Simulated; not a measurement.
# Al2Ni3: from a guess to a relaxed structure

Where does this trial cell of Al2Ni3 go when cell and atoms are let free?

Program: an electronic-structure code. Level of theory: DFT PBE, scalar-relativistic, plane waves, PAW. These are calculated values, not measurements.

### Step 1. The system as given

The structure is hexagonal, space group P-6m2 (No. 187). The conventional cell has a = 2.588 Å, b = 2.588 Å, c = 21.158 Å, α = 90.00°, β = 90.00°, γ = 120.00°. Al (site symmetry -6m2) is surrounded by 12 Al at 2.59 Å. Al (site symmetry 3m) is surrounded by 9 Al at 2.59 Å and 3 Ni at 2.59 Å. Al (site symmetry -6m2) has 6 Al at 2.59 Å and 6 Ni at 2.59 Å as nearest neighbours. Ni (site symmetry 3m) has 9 Ni at 2.59 Å and 3 Al at 2.59 Å as nearest neighbours. Ni (site symmetry 3m) has 12 Ni at 2.59 Å as nearest neighbours.

As a file:

```cif
data_structure
_symmetry_space_group_name_H-M 'P-6m2'
_symmetry_Int_Tables_number 187
_cell_length_a 2.5885
_cell_length_b 2.5885
_cell_length_c 21.1582
_cell_angle_alpha 90.000
_cell_angle_beta 90.000
_cell_angle_gamma 120.000
_cell_volume 122.77
loop_
_atom_site_label
_atom_site_type_symbol
_atom_site_symmetry_multiplicity
_atom_site_Wyckoff_symbol
_atom_site_fract_x
_atom_site_fract_y
_atom_site_fract_z
_atom_site_occupancy
Al1 Al 1 a 0.00000 0.00000 0.00000 1
Al2 Al 2 h 0.33333 0.66667 0.90000 1
Al3 Al 1 d 0.33333 0.66667 0.50000 1
Ni1 Ni 2 g 0.00000 0.00000 0.60000 1
Ni2 Ni 2 g 0.00000 0.00000 0.80000 1
Ni3 Ni 2 h 0.33333 0.66667 0.70000 1
```


### Step 2. Probe: one point on a coarse mesh

input.yaml reads:

```yaml
crystal:
  lattice:
    - [2.58845136, 0.0, 0.0]
    - [-1.29422568, 2.24166464, 0.0]
    - [0.0, 0.0, 21.15817403]
  atoms:
    - { symbol: Al, position: [0.33333333, 0.66666667, 0.0] }
    - { symbol: Al, position: [0.66666667, 0.33333333, 0.9] }
    - { symbol: Al, position: [0.66666667, 0.33333333, 0.1] }
    - { symbol: Al, position: [0.66666667, 0.33333333, 0.5] }
    - { symbol: Ni, position: [0.33333333, 0.66666667, 0.6], spin: 2.0 }
    - { symbol: Ni, position: [0.33333333, 0.66666667, 0.8], spin: 2.0 }
    - { symbol: Ni, position: [0.33333333, 0.66666667, 0.2], spin: 2.0 }
    - { symbol: Ni, position: [0.33333333, 0.66666667, 0.4], spin: 2.0 }
    - { symbol: Ni, position: [0.66666667, 0.33333333, 0.7], spin: 2.0 }
    - { symbol: Ni, position: [0.66666667, 0.33333333, 0.3], spin: 2.0 }
basis:
  ecutwfc: 420
kpoints:
  mp_grid: { grid: [6, 6, 1] }
hamiltonian:
  xc: pbe
scf:
  occupations: { method: gaussian, width: 0.1 }
  lower_state_search: "off"
output:
  forces: true
  stress: true
  eigenvalues: true
  populations: true
magnetization:
  spin_polarized: true
```

On the command line:

```bash
$ dft run input.yaml --threads 4 --pin off --max-ram 8192MiB --backend cpu --events-out ev --progress --plain --runs-dir out
```

The program printed (excerpt; [...] marks lines left out):

```text
[...]
SCF converged after 29 iterations
Magnetization: 2.0731 μB (61.0365 up, 58.9635 down)
Absolute magnetization: 2.5159 μB (∫|ρ↑−ρ↓|, with the PAW one-centre terms)
Spin contamination: 0.0377 ħ² per cell (⟨S²⟩ above its minimum at these occupations)
[...]
Free energy (F): -37188.137661 eV
[...]
E sigma→0 (E₀):  -37188.099357 eV
Entropy (-TS):   -0.076608 eV (-7.661 meV/atom)
Fermi energy:    13.841683 eV
[...]
--- Forces (eV/Å), atoms counted from 1 ---
  atom   1  Al     0.00000000     0.00000000     0.00000000
  atom   2  Al    -0.00000000    -0.00000000    -2.24805719
  atom   3  Al    -0.00000000    -0.00000000     2.24805719
[...]
  atom   8  Ni    -0.00000000     0.00000000     0.30286543
[...]
--- Stress (GPa, compression-positive) ---
        7.237712       0.000000       0.000000
        0.000000       7.237712       0.000000
        0.000000       0.000000      -5.611560
  P = ⅓ Tr σ = 2.9546 GPa (29.546 kbar)
--- Band table (eV; the first three rows and the last of 14) ---
[...]
--- Löwdin populations: 10 sites ---
  site symbol       q [e]    m [muB]
     0     Al      2.9460     0.0503
     1     Al      3.1122     0.0463
     2     Al      3.1122     0.0463
     3     Al      3.2736    -0.0195
     4     Ni     17.6771     0.2620
     5     Ni     17.6744     0.3132
     6     Ni     17.6744     0.3132
     7     Ni     17.6771     0.2620
     8     Ni     17.7751     0.4424
     9     Ni     17.7751     0.4424
  spilling = 0.010858 (of n_electrons = 120.000000)
```

Wall time 9.2 s (4 threads of Arm Neoverse V1, shared host); peak memory 0.53 GiB.

Site by site:

| atom | moment in the atom's sphere (μB) | Löwdin electrons |
| --- | --- | --- |
| Al1 | 0.03 | 2.95 |
| Al2 | 0.03 | 3.11 |
| Al3 | 0.03 | 3.11 |
| Al4 | -0.01 | 3.27 |
| Ni5 | 0.27 | 17.68 |
| Ni6 | 0.32 | 17.67 |
| Ni7 | 0.32 | 17.67 |
| Ni8 | 0.27 | 17.68 |
| Ni9 | 0.45 | 17.77 |
| Ni10 | 0.45 | 17.77 |

The Löwdin counts miss 1.30 of the 120 electrons, which the atomic orbitals do not span, so they are no charges.

The probe gives pressure 3.0 GPa, largest force 2.25 eV/Å, gap on this mesh none (metal). A guess like this is first relaxed loosely on the coarse mesh.

[end of part 1 of 3]
